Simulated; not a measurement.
# AlH₇N₂Si + H₂: a complex and its separated parts

The complex below is one end of an elementary step. How strongly is it bound against its free parts?

Method: PBE0-D4/def2-TZVP structures, single points in def2-TZVPP, no counterpoise correction; program: unnamed code, Gaussian basis.

Levels: SPW92, PBE-D4, BLYP-D4, r2SCAN-D4, B97M-V, PBE0-D4, B3LYP-D4, r2SCAN0-D4, BHLYP-D4, CAM-B3LYP-D4, wB97X-V, wB97M-V, B2PLYP, PBE-QIDH, RPA on PBE, Hartree-Fock, MP2, CCSD, CCSD(T).

Cores are frozen in the correlated methods. B3LYP uses VWN-RPA correlation. B2PLYP carries no dispersion term here.

95 further runs of the same task are left out: 1 that didn't finish, 94 set aside as unsound or not needed.

## Step 1: The system as given

The complex: 13 atoms, charge 0, spin multiplicity 1.

Atoms are counted from 1 here; the program's logs count them from 0.

Bond lengths: Al1–N3 1.770 Å, Al1–N4 1.772 Å, Al1–Si6 2.445 Å, H2–H5 0.748 Å, N3–H7 1.007 Å, N3–H8 1.007 Å, N4–H9 1.007 Å, N4–H10 1.007 Å, Si6–H11 1.492 Å, Si6–H12 1.492 Å, Si6–H13 1.492 Å. Angles: N3–Al1–N4 119.7°, N3–Al1–Si6 121.0°, N4–Al1–Si6 119.3°, Al1–N3–H7 123.8°, Al1–N3–H8 126.2°, H7–N3–H8 110.0°, Al1–N4–H9 123.4°, Al1–N4–H10 126.5°, H9–N4–H10 110.0°, Al1–Si6–H11 112.6°, Al1–Si6–H12 111.8°, Al1–Si6–H13 111.6°, H11–Si6–H12 106.6°, H11–Si6–H13 107.0°, H12–Si6–H13 106.9°.

Geometry (Å):

```mol
AlH9N2Si
  3D, bonds by distance, orders not assigned

 13 11  0  0  0  0  0  0  0  0999 V2000
   -0.0780    0.7502   -0.0359 Al  0  0
    1.2757   -1.8129    1.5483 H   0  0
    0.7669    2.0636   -0.8697 N   0  0
   -0.2187    0.7780    1.7302 N   0  0
    1.4566   -2.4950    1.3010 H   0  0
   -1.0173   -1.1316   -1.2821 Si  0  0
    0.8918    2.1044   -1.8678 H   0  0
    1.1888    2.8692   -0.4371 H   0  0
   -0.7200    0.0816    2.2572 H   0  0
    0.1385    1.4877    2.3490 H   0  0
   -1.9088   -0.6933   -2.3954 H   0  0
    0.0490   -1.9760   -1.8960 H   0  0
   -1.8243   -2.0259   -0.4018 H   0  0
  1  3  8  0
  1  4  8  0
  1  6  8  0
  2  5  8  0
  3  7  8  0
  3  8  8  0
  4  9  8  0
  4 10  8  0
  6 11  8  0
  6 12  8  0
  6 13  8  0
M  END
```

Its parts: AlH₇N₂Si holds atoms 1, 3, 4, 6, 7, 8, 9, 10, 11, 12, 13; H₂ holds atoms 2, 5. Each part counts its atoms afresh in its own runs.

## Step 2: Relaxing AlH₇N₂Si alone

Input file relax-a/in.yaml:

```yaml
crystal:
  periodic: [false, false, false]
  atoms:
    - {symbol: Al, position_ang: [-0.077982, 0.750228, -0.035864]}
    - {symbol: N, position_ang: [0.766864, 2.063604, -0.869731]}
    - {symbol: N, position_ang: [-0.218747, 0.777954, 1.730228]}
    - {symbol: Si, position_ang: [-1.017265, -1.131623, -1.282082]}
    - {symbol: H, position_ang: [0.891773, 2.104373, -1.867800]}
    - {symbol: H, position_ang: [1.188754, 2.869164, -0.437064]}
    - {symbol: H, position_ang: [-0.720030, 0.081609, 2.257239]}
    - {symbol: H, position_ang: [0.138477, 1.487679, 2.348977]}
    - {symbol: H, position_ang: [-1.908830, -0.693314, -2.395376]}
    - {symbol: H, position_ang: [0.049030, -1.975964, -1.895967]}
    - {symbol: H, position_ang: [-1.824282, -2.025860, -0.401824]}
basis:
  gaussian: {orbitals: def2-TZVP}
hamiltonian: {xc: pbe0, dispersion: d4}
relax: {f_tol: 0.005, max_steps: 200}
```

On the command line:

```
$ dft run in.yaml --threads 4 --pin off --events-out ev --progress --plain --max-ram 9574MiB
```

The runs that follow: Relaxing H₂ alone; SPW92/def2-TZVPP; PBE-D4/def2-TZVPP; BLYP-D4/def2-TZVPP; r2SCAN-D4/def2-TZVPP; B97M-V/def2-TZVPP; PBE0-D4/def2-TZVPP; B3LYP-D4/def2-TZVPP; r2SCAN0-D4/def2-TZVPP; BHLYP-D4/def2-TZVPP; CAM-B3LYP-D4/def2-TZVPP; wB97X-V/def2-TZVPP; wB97M-V/def2-TZVPP; B2PLYP/def2-TZVPP; PBE-QIDH/def2-TZVPP; RPA on PBE/def2-TZVPP; CCSD(T)/def2-TZVPP; Vibrations of AlH₇N₂Si; Vibrations of H₂.

What does the calculation give? Wanted: complex less parts, CCSD(T)/def2-TZVPP; with zero-point energy; largest T1 diagnostic.

As calculated:

| quantity | value |
| --- | --- |
| complex less parts, CCSD(T)/def2-TZVPP | -0.0253 eV |
| with zero-point energy | +0.0215 eV |
| largest T1 diagnostic | 0.013 |

In words: At CCSD(T) the complex lies 0.0253 eV below its parts. The functionals run from r2SCAN-D4, off by -0.0047 eV, to SPW92, off by -0.0525 eV, against CCSD(T). Mean unsigned error by rung: LDA 0.0525, GGA 0.0162, meta-GGA 0.0095, hybrid 0.0117, range-separated hybrid 0.0113, double hybrid 0.0114 eV. PBE-D4 gives a relative energy 0.0264 eV too low, an error of 104 % of the reference. No counterpoise was applied, and triple zeta lacks some correlation, so the CCSD(T) reference has a basis error of its own, and close matches with it are partly luck.

Run times: 160 of the runs behind this (inputs of 2 to 13 atoms) took 0.21 s to 7.2 min of wall time each (median 6 s), on 4 threads of AMD EPYC. Of these: PBE-D4/def2-TZVPP (7 runs, 2 to 13 atoms), 0.21 to 4.8 s each; BHLYP-D4/def2-TZVPP (7 runs, 2 to 13 atoms), 0.26 to 12 s each; r2SCAN-D4/def2-TZVPP (7 runs, 2 to 13 atoms), 0.61 to 9.5 s each; PBE0-D4/def2-TZVP relaxation (4 runs, 2 to 11 atoms), 0.3 to 42 s each; wB97M-V/def2-TZVPP (7 runs, 2 to 13 atoms), 0.51 to 28 s each; PBE0-D4/def2-TZVP (2 runs, 13 atoms), 2.9 to 6.7 min each. This isn't a like-for-like benchmark. The hosts were shared, and the program was a development build.
